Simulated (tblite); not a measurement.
**GFN2-xTB run of C2H7BrGeSi (SMILES [Br][GeH2][CH]1C[SiH2]1)**

Aim: the vertical singlet–triplet gap of C2H7BrGeSi at GFN2-xTB, from 2 runs. Input form: a Python script.

The results are computed with tblite 0.8.0.

6 further runs of the same task are left out: 1 that didn't finish, 5 set aside as unsound or not needed.

### 1 The structure to begin with

C2H7BrGeSi: 12 atoms, total charge 0, spin state singlet. As SMILES, `[Br][GeH2][CH]1C[SiH2]1`. Geometry: a GFN2-xTB relaxation, a rough one for these elements and not checked as a minimum. This is one conformer, not always the lowest.

Bond lengths: Br1–Ge2 2.282 Å, Ge2–C3 1.949 Å, C3–C4 1.541 Å, C3–Si5 1.894 Å, C4–Si5 1.880 Å, Ge2–H6 1.520 Å, Ge2–H7 1.516 Å, C3–H8 1.086 Å, C4–H9 1.082 Å, C4–H10 1.083 Å, Si5–H11 1.453 Å, Si5–H12 1.450 Å. Some angles: Br1–Ge2–C3 109.1°, Ge2–C3–C4 117.2°, Ge2–C3–Si5 122.0°, C4–C3–Si5 65.4°, C3–C4–Si5 66.4°, C3–Si5–C4 48.2°, Br1–Ge2–H6 104.5°, Br1–Ge2–H7 105.1°, C3–Ge2–H6 116.7°, C3–Ge2–H7 112.6°.

### 2 The polarisability at GFN2-xTB

File molecule.sdf:

```

     RDKit          3D

 12 12  0  0  0  0  0  0  0  0999 V2000
   -3.0078    0.9503   -1.2065 Br  0  0  0  0  0  0  0  0  0  0  0  0
   -0.9539    1.4190   -0.3300 Ge  0  0  0  0  0  4  0  0  0  0  0  0
   -0.2576   -0.1740    0.5510 C   0  0  2  0  0  0  0  0  0  0  0  0
    1.2719   -0.2863    0.6998 C   0  0  0  0  0  0  0  0  0  0  0  0
    0.5269   -1.5972   -0.4226 Si  0  0  0  0  0  4  0  0  0  0  0  0
   -1.1849    2.6385    0.5478 H   0  0  0  0  0  0  0  0  0  0  0  0
   -0.1078    1.8473   -1.5131 H   0  0  0  0  0  0  0  0  0  0  0  0
   -0.8177   -0.4410    1.4424 H   0  0  0  0  0  0  0  0  0  0  0  0
    1.6262   -0.5274    1.6928 H   0  0  0  0  0  0  0  0  0  0  0  0
    1.8477    0.5215    0.2647 H   0  0  0  0  0  0  0  0  0  0  0  0
    0.7127   -1.4247   -1.8532 H   0  0  0  0  0  0  0  0  0  0  0  0
    0.3444   -2.9261    0.1270 H   0  0  0  0  0  0  0  0  0  0  0  0
  2  1  1  0
  3  2  1  0
  4  3  1  0
  5  4  1  0
  5  3  1  0
  6  2  1  0
  7  2  1  0
  3  8  1  1
  9  4  1  0
 10  4  1  0
 11  5  1  0
 12  5  1  0
M  END
$$$$
```

File calc.py:

```python
import json
import numpy as np
from tblite.interface import Calculator
from tblite.library import ffi
from rdkit import Chem

mol = Chem.MolFromMolFile("molecule.sdf", removeHs=False, sanitize=False)
symbols = [a.GetSymbol() for a in mol.GetAtoms()]
numbers = np.array([a.GetAtomicNum() for a in mol.GetAtoms()])
positions = mol.GetConformer().GetPositions() / 0.529177210903

def dipole(field):
    calculator = Calculator("GFN2-xTB", numbers, positions, charge=0, uhf=0)
    calculator.set("verbosity", 0)
    calculator.set("accuracy", 0.01)
    calculator.add("spin-polarization", 1.0)
    calculator.add("electric-field", ffi.new("double[3]", list(field)))
    return calculator.singlepoint()

F = 0.001  # field step, atomic units
wfn = dipole([0.0, 0.0, 0.0])
alpha = np.array([(dipole(F * v).get('dipole') - dipole(-F * v).get('dipole')) / (2 * F) for v in np.eye(3)])
print(f"E = {wfn.get('energy'):.8f} Eh")
print("polarizability tensor (bohr^3)")
for row in alpha:
    print("".join(f"{v:12.4f}" for v in row))
w = np.linalg.eigvalsh((alpha + alpha.T) / 2)
print("principal values", np.round(w, 3), " isotropic %.3f" % w.mean())
out = {k: np.asarray(wfn.get(k)).tolist() for k in ("energy", "gradient", "charges", "dipole", "orbital-energies", "orbital-occupations")}
out.update(symbols=symbols, positions=(positions * 0.529177210903).tolist(), alpha=alpha.tolist())
json.dump(out, open("results.json", "w"))
```

Command:

```
$ python calc.py
```

The program printed:

```text
E = -15.58001943 Eh
polarizability tensor (bohr^3)
    154.0943     -7.5891     19.5074
     -7.5884    128.6691      5.1197
     19.5071      5.1199    113.4664
principal values [103.309 130.182 162.74 ]  isotropic 132.077
```

Wall time 0.24 s (1 thread of Arm Neoverse V2, shared host).

### 3 The triplet at the same level

molecule.sdf is that of step 2.

File run.py:

```python
import json
import numpy as np
from tblite.interface import Calculator
from tblite.library import ffi
from rdkit import Chem

mol = Chem.MolFromMolFile("molecule.sdf", removeHs=False, sanitize=False)
symbols = [a.GetSymbol() for a in mol.GetAtoms()]
numbers = np.array([a.GetAtomicNum() for a in mol.GetAtoms()])
positions = mol.GetConformer().GetPositions() / 0.5291772

def dipole(field):
    tb = Calculator("GFN2-xTB", numbers, positions, charge=0, uhf=2)
    tb.set("verbosity", 0)
    tb.set("accuracy", 0.01)
    tb.add("spin-polarization", 1.0)
    tb.add("electric-field", ffi.new("double[3]", list(field)))
    return tb.singlepoint()

F = 0.001  # field step, atomic units
res = dipole([0.0, 0.0, 0.0])
alpha = np.array([(dipole(F * v).get('dipole') - dipole(-F * v).get('dipole')) / (2 * F) for v in np.eye(3)])
print(f"E = {res.get('energy'):.8f} Eh")
print("polarizability tensor (bohr^3)")
for row in alpha:
    print("".join(f"{v:12.4f}" for v in row))
w = np.linalg.eigvalsh((alpha + alpha.T) / 2)
print("principal values", np.round(w, 3), " isotropic %.3f" % w.mean())
out = {k: np.asarray(res.get(k)).tolist() for k in ("energy", "gradient", "charges", "dipole", "orbital-energies", "orbital-occupations")}
out.update(symbols=symbols, positions=(positions * 0.529177210903).tolist(), alpha=alpha.tolist())
json.dump(out, open("results.json", "w"))
```

Command:

```
$ python run.py
```

The program printed:

```text
E = -15.44255898 Eh
polarizability tensor (bohr^3)
    202.9609    -18.3652     27.0770
    -18.3670    133.6019      0.3466
     27.0801      0.3417    113.8416
principal values [105.164 130.853 214.387]  isotropic 150.135
```

Run time: 0.24 s. Hardware: 1 thread of Arm Neoverse V2, shared host.

### 4 Results

At GFN2-xTB:

| quantity | value |
| --- | --- |
| singlet: total energy | -15.58002 Eh |
| singlet: dipole moment | 5.89 D |
| singlet: HOMO energy | -10.05 eV |
| singlet: LUMO energy | -6.16 eV |
| singlet: HOMO–LUMO gap | 3.89 eV |
| singlet: largest force on an atom | 0.013 eV/Å |
| singlet: mean static polarisability | 132.1 bohr³ |
| triplet: total energy | -15.44256 Eh |
| triplet: dipole moment | 6.26 D |
| triplet: HOMO energy (as the program lists it) | -6.32 eV |
| triplet: LUMO energy (as the program lists it) | -5.28 eV |
| triplet: largest force on an atom | 5.496 eV/Å |
| triplet: mean static polarisability | 150.1 bohr³ |
| vertical energy of the triplet above the singlet | 3.740 eV |

At this shape the triplet lies 3.74 eV (86 kcal/mol) above the singlet.
